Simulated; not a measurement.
# TaTlSbO2: from a guess to a relaxed structure, part 2 of 3

The task: take a trial cell of TaTlSbO2 to zero force and stress.

DFT PBE, scalar-relativistic, plane waves, PAW. The steps go on from the part before.

## 4. Relaxation on the finer mesh

Input file input.yaml:

```yaml
crystal:
  lattice:
    - [4.74591947, 0.0, 0.0]
    - [0.0, 4.74591947, 0.0]
    - [0.0, 0.0, 4.74591947]
  atoms:
    - { symbol: Ta, position: [0.0, 0.0, 0.0] }
    - { symbol: Tl, position: [0.5, 0.5, 0.5] }
    - { symbol: Sb, position: [0.0, 0.0, 0.5] }
    - { symbol: O, position: [0.5, 0.0, 0.0] }
    - { symbol: O, position: [0.0, 0.5, 0.0] }
basis:
  ecutwfc: 420
kpoints:
  mp_grid: { grid: [8, 8, 8] }
hamiltonian:
  xc: pbe
scf:
  occupations: { method: gaussian, width: 0.1 }
output:
  forces: true
  stress: true
  eigenvalues: true
relax:
  adjacent_minimum: "off"
  f_tol: 0.01
  max_steps: 80
  cell: { stress_tol: 0.05 }
```

The run is started by

```bash
> dft run input.yaml --threads 1 --pin off --max-ram 2048MiB --backend cpu --events-out ev --progress --plain --runs-dir out
```

What it wrote:

```text
Warning: RAYON_NUM_THREADS=1 ignored (pool sized by the plan → 1); use --threads N
Engine: dft, aarch64-unknown-linux-gnu
Pseudopotentials: kind: paw
Pseudopotential: Ta, paw, valence charge 13, recommended cutoff 420 eV (normal), Ta.paw
Pseudopotential: Tl, paw, valence charge 13, recommended cutoff 420 eV (normal), Tl.paw
Pseudopotential: Sb, paw, valence charge 15, recommended cutoff 420 eV (normal), Sb.paw
Pseudopotential: O, paw, valence charge 6, recommended cutoff 420 eV (normal), O.paw
Functional definition: PBE
  parameter kappa = 0.804
  parameter beta = 0.06672455060314922
  exchange = pbe_x(kappa = kappa, mu = beta*pi^2/3)
  correlation = pbe_c(beta = beta)
Crystal: 5 atoms, lattice volume = 106.896 Å³
Basis set: ecut = 420 eV, 2103 PW (Γ), exchange–correlation on 64×64×64 points (8 copies of the dense FFT grid, shifted against one another)
Bands: 32, of which v1, the nominal top of the filled ones, is band 27 counted from 1 (26 counted from 0)
Symmetry: 16 space group operations
Space group: P4/mmm (ITA 123), of the structure as read, at distance tolerance 4.7e-5 Å
k-points: 75 of 512
Non-local potential: Ta, projectors of the file, l = 0: 3, l = 1: 2, l = 2: 2, l = 3: 1
Non-local potential: Tl, projectors of the file, l = 0: 2, l = 1: 2, l = 2: 2, l = 3: 1
Non-local potential: Sb, projectors of the file, l = 0: 2, l = 1: 2, l = 2: 2, l = 3: 2
Non-local potential: O, projectors of the file, l = 0: 2, l = 1: 2, l = 2: 1
PAW form: soft (Blöchl's): semilocal exchange-correlation on the pseudo side does not see the compensation charge
PAW one-centre angular grid: Ta, 590 points (default); XC on 64 Gauss nodes
PAW one-centre angular grid: Tl, 590 points (default); XC on 64 Gauss nodes
PAW one-centre angular grid: Sb, 590 points (default); XC on 64 Gauss nodes
PAW one-centre angular grid: O, 110 points (default); XC on 64 Gauss nodes
Initial density: superposition of atomic densities (neutral atoms: chi_scale 0, normalization atom), corrected by the library's trained network
Initial wavefunctions: pseudopotential atomic-orbital guess
Functional: x = pbe(κ = 0.804, μ = 0.2195149727645171), c = pbe(β = 0.06672455060314922)
SCF iter   1: F=—  HF=-28991.339055 eV  |F-HF|=—  |Δ(HF+E_count)|=         —  Δρ=7.93e-3  dr2=7.29e-2  ethr=1.77e-3  ⟨swp⟩=6.0  Hψ=10344  notcnv=0
preconditioner: auto → LDOS  [metal: Δε(μ)=0.045 eV  Ē_g=9.195 eV  σ=0.100 eV  W_gap=0.24  n_scr=26 (ndim 8)  ℏωp=21.2 eV  f_vac=0.017  D(μ)=3.11/eV (n_scr^D=26)  β→1.0]
SCF iter   2: F=—  HF=-28991.327393 eV  |F-HF|=—  |Δ(HF+E_count)|=   1.17e-2  Δρ=2.16e-3  dr2=3.54e-3  ethr=1.38e-4  ⟨swp⟩=2.1  Hψ=3925  notcnv=0  defer=6
SCF iter   3: F=—  HF=-28991.329620 eV  |F-HF|=—  |Δ(HF+E_count)|=   2.23e-3  Δρ=1.19e-3  dr2=1.86e-3  ethr=6.67e-6  ⟨swp⟩=2.0  Hψ=4017  notcnv=0  defer=7
SCF iter   4: F=—  HF=-28991.329570 eV  |F-HF|=—  |Δ(HF+E_count)|=   5.07e-5  Δρ=4.23e-4  dr2=1.30e-4  ethr=3.51e-6  ⟨swp⟩=2.1  Hψ=3004  notcnv=0  defer=8
SCF iter   5: F=—  HF=-28991.329581 eV  |F-HF|=—  |Δ(HF+E_count)|=   1.15e-5  Δρ=1.34e-4  dr2=2.08e-5  ethr=2.46e-7  ⟨swp⟩=2.6  Hψ=3858  notcnv=0  defer=8
SCF iter   6: F=—  HF=-28991.329392 eV  |F-HF|=—  |Δ(HF+E_count)|=   1.89e-4  Δρ=3.25e-5  dr2=1.81e-6  ethr=3.93e-8  ⟨swp⟩=2.5  Hψ=3631  notcnv=0  defer=8
SCF iter   7: F=—  HF=-28991.329392 eV  |F-HF|=—  |Δ(HF+E_count)|=   1.18e-7  Δρ=1.05e-5  dr2=1.76e-7  ethr=3.41e-9  ⟨swp⟩=2.0  Hψ=3105  notcnv=0  defer=8
SCF iter   8: F=-28991.329392 eV  HF=-28991.329392 eV  |F-HF|=1.41e-8  |Δ(HF+E_count)|=   2.50e-8  Δρ=4.16e-6  dr2=1.99e-8  ethr=1.89e-10  ⟨swp⟩=9.1  Hψ=9873  notcnv=0
SCF 1 converged in 8 iterations: F = -28991.329392 eV  dr2 = 1.99e-8
relax step   1: F+E_penalty+E_count = -28991.32939231 eV  Δ(F+E_penalty+E_count) = +0.000e0 eV  max|allowed force component| = 2.737e-29 eV/Å  Δτ_max = 0.0000 Å  P = -0.735 GPa  Ω = 106.896 Å³  (8 SCF iters, dr2 threshold 1.00e-7 eV, accepted)
Crystal: 5 atoms, lattice volume = 105.794 Å³
Basis set: ecut = 420 eV, 2081 PW (Γ), exchange–correlation on 64×64×64 points (8 copies of the dense FFT grid, shifted against one another)
Initial density: handed on by an earlier stage of this run
Initial wavefunctions: those handed on with the density
iter 1 solved again at ethr=6.68e-4 eV; its pass at ethr=3.10e-3 eV (dr2=3.54e-1 eV) is discarded
SCF iter   1: F=—  HF=-28993.412182 eV  |F-HF|=—  |Δ(HF+E_count)|=         —  Δρ=1.29e-2  dr2=3.51e-1  ethr=6.68e-4  ⟨swp⟩=1.0  Hψ=14248  notcnv=0
preconditioner: auto → LDOS  [metal: Δε(μ)=0.011 eV  Ē_g=9.531 eV  σ=0.100 eV  W_gap=0.06  n_scr=26 (ndim 8)  ℏωp=21.4 eV  f_vac=0.021  D(μ)=1.73/eV (n_scr^D=6)  β→1.0]
SCF iter   2: F=—  HF=-28993.385521 eV  |F-HF|=—  |Δ(HF+E_count)|=   2.67e-2  Δρ=1.41e-2  dr2=3.13e-1  ethr=6.63e-4  ⟨swp⟩=2.9  Hψ=3925  notcnv=0  defer=4
SCF iter   3: F=—  HF=-28993.351054 eV  |F-HF|=—  |Δ(HF+E_count)|=   3.45e-2  Δρ=3.22e-3  dr2=1.67e-2  ethr=5.90e-4  ⟨swp⟩=2.0  Hψ=3479  notcnv=0  defer=49
SCF iter   4: F=—  HF=-28993.348942 eV  |F-HF|=—  |Δ(HF+E_count)|=   2.11e-3  Δρ=4.63e-4  dr2=3.34e-4  ethr=3.14e-5  ⟨swp⟩=1.7  Hψ=2756  notcnv=0  defer=49
SCF iter   5: F=—  HF=-28993.348872 eV  |F-HF|=—  |Δ(HF+E_count)|=   6.98e-5  Δρ=1.04e-4  dr2=6.91e-6  ethr=6.30e-7  ⟨swp⟩=2.0  Hψ=3168  notcnv=0  defer=48
SCF iter   6: F=—  HF=-28993.348872 eV  |F-HF|=—  |Δ(HF+E_count)|=   1.18e-7  Δρ=3.89e-5  dr2=1.60e-6  ethr=9.43e-10  ⟨swp⟩=9.6  Hψ=12014  notcnv=0
SCF iter   7: F=-28993.348872 eV  HF=-28993.348873 eV  |F-HF|=2.69e-7  |Δ(HF+E_count)|=   3.85e-7  Δρ=1.70e-5  dr2=3.18e-7  ethr=9.43e-10  ⟨swp⟩=5.3  Hψ=9059  notcnv=0
SCF 2 converged in 7 iterations: F = -28993.348872 eV  dr2 = 3.18e-7
relax step   2: F+E_penalty+E_count = -28993.34887238 eV  Δ(F+E_penalty+E_count) = -2.019e0 eV  max|allowed force component| = 2.958e-29 eV/Å  Δτ_max = 0.0000 Å  P = -5.953 GPa  Ω = 105.794 Å³  energy of the carried Pulay correction = +1.199e-3 eV  (7 SCF iters, dr2 threshold 5.00e-7 eV, accepted)
Crystal: 5 atoms, lattice volume = 98.606 Å³
Basis set: ecut = 420 eV, 1961 PW (Γ), exchange–correlation on 64×64×64 points (8 copies of the dense FFT grid, shifted against one another)
iter 1 solved again at ethr=4.16e-4 eV; its pass at ethr=3.10e-3 eV (dr2=2.21e-1 eV) is discarded
SCF iter   1: F=—  HF=-28995.378237 eV  |F-HF|=—  |Δ(HF+E_count)|=         —  Δρ=1.09e-2  dr2=2.18e-1  ethr=4.16e-4  ⟨swp⟩=1.0  Hψ=14615  notcnv=0
preconditioner: auto → LDOS  [metal: Δε(μ)=0.036 eV  Ē_g=9.979 eV  σ=0.100 eV  W_gap=0.20  n_scr=28 (ndim 8)  ℏωp=22.1 eV  f_vac=0.017  D(μ)=1.27/eV (n_scr^D=6)  β→1.0]
SCF iter   2: F=—  HF=-28995.353052 eV  |F-HF|=—  |Δ(HF+E_count)|=   2.52e-2  Δρ=1.13e-2  dr2=1.63e-1  ethr=4.11e-4  ⟨swp⟩=2.3  Hψ=4144  notcnv=0
SCF iter   3: F=—  HF=-28995.329538 eV  |F-HF|=—  |Δ(HF+E_count)|=   2.35e-2  Δρ=3.39e-3  dr2=1.34e-2  ethr=3.07e-4  ⟨swp⟩=2.0  Hψ=3789  notcnv=0  defer=23
SCF iter   4: F=—  HF=-28995.328008 eV  |F-HF|=—  |Δ(HF+E_count)|=   1.53e-3  Δρ=4.91e-4  dr2=3.10e-4  ethr=2.53e-5  ⟨swp⟩=1.9  Hψ=2860  notcnv=0  defer=23
SCF iter   5: F=—  HF=-28995.328223 eV  |F-HF|=—  |Δ(HF+E_count)|=   2.15e-4  Δρ=1.23e-4  dr2=1.05e-5  ethr=5.85e-7  ⟨swp⟩=2.0  Hψ=3161  notcnv=0  defer=23
SCF iter   6: F=-28995.328223 eV  HF=-28995.328223 eV  |F-HF|=2.28e-7  |Δ(HF+E_count)|=   3.20e-8  Δρ=2.73e-5  dr2=4.96e-7  ethr=9.43e-10  ⟨swp⟩=7.8  Hψ=12527  notcnv=0
SCF 3 converged in 6 iterations: F = -28995.328223 eV  dr2 = 4.96e-7
relax step   3: F+E_penalty+E_count = -28995.32822294 eV  Δ(F+E_penalty+E_count) = -1.979e0 eV  max|allowed force component| = 8.973e-29 eV/Å  Δτ_max = 0.0000 Å  P = -4.844 GPa  Ω = 98.606 Å³  energy of the carried Pulay correction = +1.267e-2 eV  (6 SCF iters, dr2 threshold 5.00e-7 eV, accepted)
[... from here on, the SCF cycles and remarks between the steps are left out ...]
relax step   4: F+E_penalty+E_count = -28996.68679434 eV  Δ(F+E_penalty+E_count) = -1.359e0 eV  max|allowed force component| = 8.993e-30 eV/Å  Δτ_max = 0.0000 Å  P = +1.373 GPa  Ω = 91.790 Å³  energy of the carried Pulay correction = +2.430e-2 eV  (8 SCF iters, dr2 threshold 5.00e-7 eV, accepted)
relax step   5: F+E_penalty+E_count = -28997.02731334 eV  Δ(F+E_penalty+E_count) = -3.405e-1 eV  max|allowed force component| = 4.851e-30 eV/Å  Δτ_max = 0.0000 Å  P = -1.233 GPa  Ω = 94.126 Å³  energy of the carried Pulay correction = +1.952e-2 eV  (7 SCF iters, dr2 threshold 5.00e-7 eV, accepted)
relax step   6: F+E_penalty+E_count = -28997.09465278 eV  Δ(F+E_penalty+E_count) = -6.734e-2 eV  max|allowed force component| = 2.004e-29 eV/Å  Δτ_max = 0.0000 Å  P = +0.161 GPa  Ω = 94.058 Å³  energy of the carried Pulay correction = +1.929e-2 eV  (7 SCF iters, dr2 threshold 5.00e-7 eV, accepted)
relax step   7: F+E_penalty+E_count = -28997.09618597 eV  Δ(F+E_penalty+E_count) = -1.533e-3 eV  max|allowed force component| = 4.437e-30 eV/Å  Δτ_max = 0.0000 Å  P = +0.013 GPa  Ω = 94.017 Å³  energy of the carried Pulay correction = +1.941e-2 eV  (5 SCF iters, dr2 threshold 5.00e-7 eV, accepted)
relax step   8: F+E_penalty+E_count = -28997.20242559 eV  Δ(F+E_penalty+E_count) = -1.062e-1 eV  max|allowed force component| = 8.086e-31 eV/Å  Δτ_max = 0.0000 Å  P = +1.172 GPa  Ω = 94.017 Å³  stress off target by 3.56e0 GPa  SCF on the basis re-selected at this cell (its energy is not comparable with the rows above)  (8 SCF iters)
relax step   9: F+E_penalty+E_count = -28997.21994426 eV  Δ(F+E_penalty+E_count) = -1.752e-2 eV  max|allowed force component| = 2.284e-29 eV/Å  Δτ_max = 0.0000 Å  P = +0.236 GPa  Ω = 95.339 Å³  energy of the carried Pulay correction = -2.302e-3 eV  (6 SCF iters, dr2 threshold 5.00e-7 eV, accepted)
relax step  10: F+E_penalty+E_count = -28997.22064530 eV  Δ(F+E_penalty+E_count) = -7.010e-4 eV  max|allowed force component| = 3.307e-29 eV/Å  Δτ_max = 0.0000 Å  P = -0.019 GPa  Ω = 95.801 Å³  energy of the carried Pulay correction = -3.096e-3 eV  (5 SCF iters, dr2 threshold 5.00e-7 eV, accepted)
relax step  11: F+E_penalty+E_count = -28997.22447474 eV  Δ(F+E_penalty+E_count) = -3.829e-3 eV  max|allowed force component| = 2.416e-29 eV/Å  Δτ_max = 0.0000 Å  P = +0.042 GPa  Ω = 95.801 Å³  stress off target by 1.13e-1 GPa  SCF on the basis re-selected at this cell (its energy is not comparable with the rows above)  (7 SCF iters)
relax step  12: F+E_penalty+E_count = -28997.22438523 eV  Δ(F+E_penalty+E_count) = +8.950e-5 eV  max|allowed force component| = 1.347e-29 eV/Å  Δτ_max = 0.0000 Å  P = -0.000 GPa  Ω = 95.869 Å³  energy of the carried Pulay correction = -1.151e-4 eV  (5 SCF iters, dr2 threshold 3.19e-8 eV, accepted)
iter 1 solved again at ethr=1.30e-8 eV; its pass at ethr=3.10e-3 eV (dr2=6.87e-6 eV) is discarded
SCF iter   1: F=—  HF=-28997.224446 eV  |F-HF|=—  |Δ(HF+E_count)|=         —  Δρ=9.71e-6  dr2=2.73e-8  ethr=1.30e-8  ⟨swp⟩=4.0  Hψ=18956  notcnv=0
preconditioner: auto → LDOS  [metal: Δε(μ)=0.028 eV  Ē_g=10.528 eV  σ=0.100 eV  W_gap=0.16  n_scr=28 (ndim 8)  ℏωp=22.4 eV  f_vac=0.023  D(μ)=0.66/eV (n_scr^D=2)  β→1.0]
SCF iter   2: F=—  HF=-28997.224463 eV  |F-HF|=—  |Δ(HF+E_count)|=   1.72e-5  Δρ=1.03e-5  dr2=4.82e-8  ethr=5.15e-11  ⟨swp⟩=3.2  Hψ=6117  notcnv=0
SCF iter   3: F=—  HF=-28997.224463 eV  |F-HF|=—  |Δ(HF+E_count)|=   4.33e-9  Δρ=5.98e-6  dr2=9.05e-9  ethr=5.15e-11  ⟨swp⟩=2.1  Hψ=3423  notcnv=0
SCF iter   4: F=—  HF=-28997.224463 eV  |F-HF|=—  |Δ(HF+E_count)|=   1.30e-9  Δρ=4.33e-6  dr2=5.63e-9  ethr=1.71e-11  ⟨swp⟩=2.0  Hψ=3628  notcnv=0
SCF iter   5: F=—  HF=-28997.224463 eV  |F-HF|=—  |Δ(HF+E_count)|=   2.66e-9  Δρ=8.91e-7  dr2=6.77e-10  ethr=1.06e-11  ⟨swp⟩=2.0  Hψ=3384  notcnv=0
SCF iter   6: F=—  HF=-28997.224463 eV  |F-HF|=—  |Δ(HF+E_count)|=  2.47e-10  Δρ=1.09e-6  dr2=3.66e-10  ethr=1.28e-12  ⟨swp⟩=2.0  Hψ=4300  notcnv=0
SCF iter   7: F=-28997.224463 eV  HF=-28997.224463 eV  |F-HF|=1.09e-11  |Δ(HF+E_count)|=  1.38e-10  Δρ=2.97e-7  dr2=2.68e-11  ethr=1.00e-12  ⟨swp⟩=3.7  Hψ=9161  notcnv=0
SCF 13 converged in 7 iterations: F = -28997.224463 eV  dr2 = 2.68e-11
relax step  13: F+E_penalty+E_count = -28997.22446330 eV  Δ(F+E_penalty+E_count) = -7.807e-5 eV  max|allowed force component| = 2.416e-29 eV/Å  Δτ_max = 0.0000 Å  P = +0.001 GPa  Ω = 95.869 Å³  stress off target by 4.37e-3 GPa  SCF on the basis re-selected at this cell (its energy is not comparable with the rows above)  (7 SCF iters)
basis re-selected at this cell: Δ(F+E_penalty+E_count) = -7.807e-5 eV, ΔP = +0.001 GPa vs the last step (what re-selecting the basis moved, of the pressure what is left beyond the Pulay correction that the steps carried, after the strain that the cell walked since its last selection, with what the two solves' SCF thresholds leave and, on support functions, any second-order correction that the steps lacked; it is no measure of the basis error at this ecutwfc). This SCF's stress stands 4.37e-3 GPa from its target on what of the cell is left free (relax.cell.stress_tol is 5.00e-2 GPa) and its largest allowed force component is 2.42e-29 eV/Å (relax.f_tol is 1.00e-2 eV/Å): within both
SCF converged after 7 iterations
Free energy (F): -28997.224463 eV
Harris-Foulkes:  -28997.224463 eV  (|F-HF|=1.09e-11)
Internal energy: -28997.221168 eV  (E = F + TS)
E sigma→0 (E₀):  -28997.222816 eV
Entropy (-TS):   -0.003295 eV (-0.659 meV/atom)
Fermi energy:    11.035095 eV
--- Per-component energies (eV) ---
  E_band       = -359.902846
  E_kinetic    = 1251.402903
  E_local      = -3985.234290  (includes V_loc(G=0)·N_el)
  E_nonlocal   = 789.789080
  E_hartree    = 1583.021789
  E_xc         = -733.546611
  E_vxc        = -628.620007  (∫ρ·V_xc dr)
  E_paw        = -23452.979994  (= ΣΔE_a)
  E_vpaw       = -953.289109  (= ΣTr[D̂ρ^β])
  E_aug_tail   = 0.005026  (compensation charges beyond the density's cutoff)
  E_ewald      = -4449.679071
  E_smearing   = -0.003295  (= −TS)
  E_closure    = -0.000000  (closes the sum)
  Σ components = -28997.224463   (vs F -28997.224463, Δ=0.00e0)
--- Forces (eV/Å), atoms counted from 1 ---
  atom   1  Ta    -0.00000000    -0.00000000     0.00000000
  atom   2  Tl     0.00000000     0.00000000     0.00000000
  atom   3  Sb    -0.00000000    -0.00000000     0.00000000
  atom   4  O      0.00000000     0.00000000     0.00000000
  atom   5  O      0.00000000     0.00000000     0.00000000
  max |Σ_I F_I| component: 3.70e-29 eV/Å
--- Stress (GPa, compression-positive) ---
       -0.001251       0.000000       0.000000
        0.000000      -0.001251       0.000000
        0.000000       0.000000       0.004374
  P = ⅓ Tr σ = 0.0006 GPa (0.006 kbar)
--- Band table (eV; the first three rows and the last of 75) ---
  k-point 0: bands = ["-58.6453", "-25.1093", "-25.0769", "-25.0769", "-18.2332", "-18.2124", "-18.1256", "-18.1143", "-18.1143", "-8.1784", "-7.7017", "-1.7826", "-1.1623", "-1.1179", "-0.9945", "-0.9945", "0.0173", "5.6366", "6.7399", "6.7399", "7.7091", "7.7665", "8.2581", "8.2581", "9.3502", "9.3502", "9.7865", "10.8260", "10.8260", "11.4606", "11.8866", "15.3103"]
  k-point 1: bands = ["-58.6453", "-25.1100", "-25.0769", "-25.0769", "-18.2332", "-18.2124", "-18.1240", "-18.1142", "-18.1142", "-8.1773", "-7.7016", "-1.7776", "-1.1628", "-1.1179", "-0.9947", "-0.9947", "0.0177", "5.6688", "6.7516", "6.7516", "7.7657", "7.7754", "8.2597", "8.2597", "9.2078", "9.2078", "9.2276", "11.0153", "11.0153", "11.4600", "12.4803", "15.1151"]
  k-point 2: bands = ["-58.6453", "-25.1117", "-25.0770", "-25.0770", "-18.2332", "-18.2124", "-18.1201", "-18.1140", "-18.1140", "-8.1746", "-7.7014", "-1.7653", "-1.1640", "-1.1179", "-0.9950", "-0.9950", "0.0190", "5.7782", "6.7820", "6.7820", "7.7646", "7.8847", "8.2645", "8.2645", "8.3939", "8.9410", "8.9410", "11.4013", "11.4013", "11.4584", "13.1148", "15.2034"]
  k-point 74: bands = ["-58.6447", "-25.1442", "-25.1442", "-25.1084", "-18.2383", "-18.1957", "-18.1161", "-18.1161", "-18.1084", "-6.9209", "-6.9209", "-1.8658", "-1.0354", "-1.0354", "-1.0074", "-0.9158", "2.9889", "3.6415", "3.8394", "4.9083", "5.1134", "5.1665", "5.1665", "7.0439", "7.7650", "7.7650", "9.0941", "13.6817", "13.6817", "13.9692", "15.1794", "15.6191"]
--- Relaxed structure (10 steps of the walk, 10 accepted, 3 SCFs on fresh bases) ---
  F+E_penalty+E_count = -28997.22446330 eV   max|allowed force component| = 2.416e-29 eV/Å   (the final SCF, on the basis selected at the relaxed cell)
  cell:  # Å, volume = 95.8691 Å³
    - [4.0557529230579386, 7.342607912976337e-34, 0.0]
    - [7.342607912976337e-34, 4.0557529230579386, 0.0]
    - [0.0, 0.0, 5.828214672532025]
  atoms:
    - { symbol: Ta, position: [1.1433152116665982e-36, -2.0310192234978564e-37, 0.0] }
    - { symbol: Tl, position: [0.5, 0.5, 0.49999999999999994] }
    - { symbol: Sb, position: [-1.653051499710329e-36, 1.1393522473280655e-37, 0.49999999999999994] }
    - { symbol: O, position: [0.5, -8.421299219381617e-38, 0.0] }
    - { symbol: O, position: [7.841715684870969e-37, 0.5, 0.0] }
```

It took 3.4 min on 1 thread of Arm Neoverse V1, shared host; peak memory 0.51 GiB.

Step by step:

```csv
step,energy from step 1 (eV/cell),largest force component (eV/Å),pressure (GPa),volume (Å³)
1,0.0000,0.0000,-0.74,106.90
2,-2.0195,0.0000,-5.95,105.79
3,-3.9988,0.0000,-4.84,98.61
4,-5.3574,0.0000,1.37,91.79
5,-5.6979,0.0000,-1.23,94.13
6,-5.7653,0.0000,0.16,94.06
7,-5.7668,0.0000,0.01,94.02
8,-5.8730,0.0000,1.17,94.02
9,-5.8906,0.0000,0.24,95.34
10,-5.8913,0.0000,-0.02,95.80
11,-5.8951,0.0000,0.04,95.80
12,-5.8950,0.0000,0.00,95.87
13,-5.8951,0.0000,0.00,95.87
```

Step 1 is the start. Steps 8, 11, 13 each repeat the geometry before them on a plane-wave basis chosen anew, so the energy can jump there without any move.

|  | before | after | change |
| --- | --- | --- | --- |
| a (Å) | 4.746 | 4.056 | -14.5 % |
| b (Å) | 4.746 | 4.056 | -14.5 % |
| c (Å) | 4.746 | 5.828 | +22.8 % |
| volume (Å³/atom) | 21.38 | 19.17 | -10.3 % |
| shortest distance (Å) | 2.373 | 2.028 | -14.5 % |
| space group (0.01 Å) | P4/mmm | P4/mmm | same |

Forces and stress were held to the start's 16 operations: a distortion of lower symmetry was not tested.

(Part 2 of 3 ends here.)
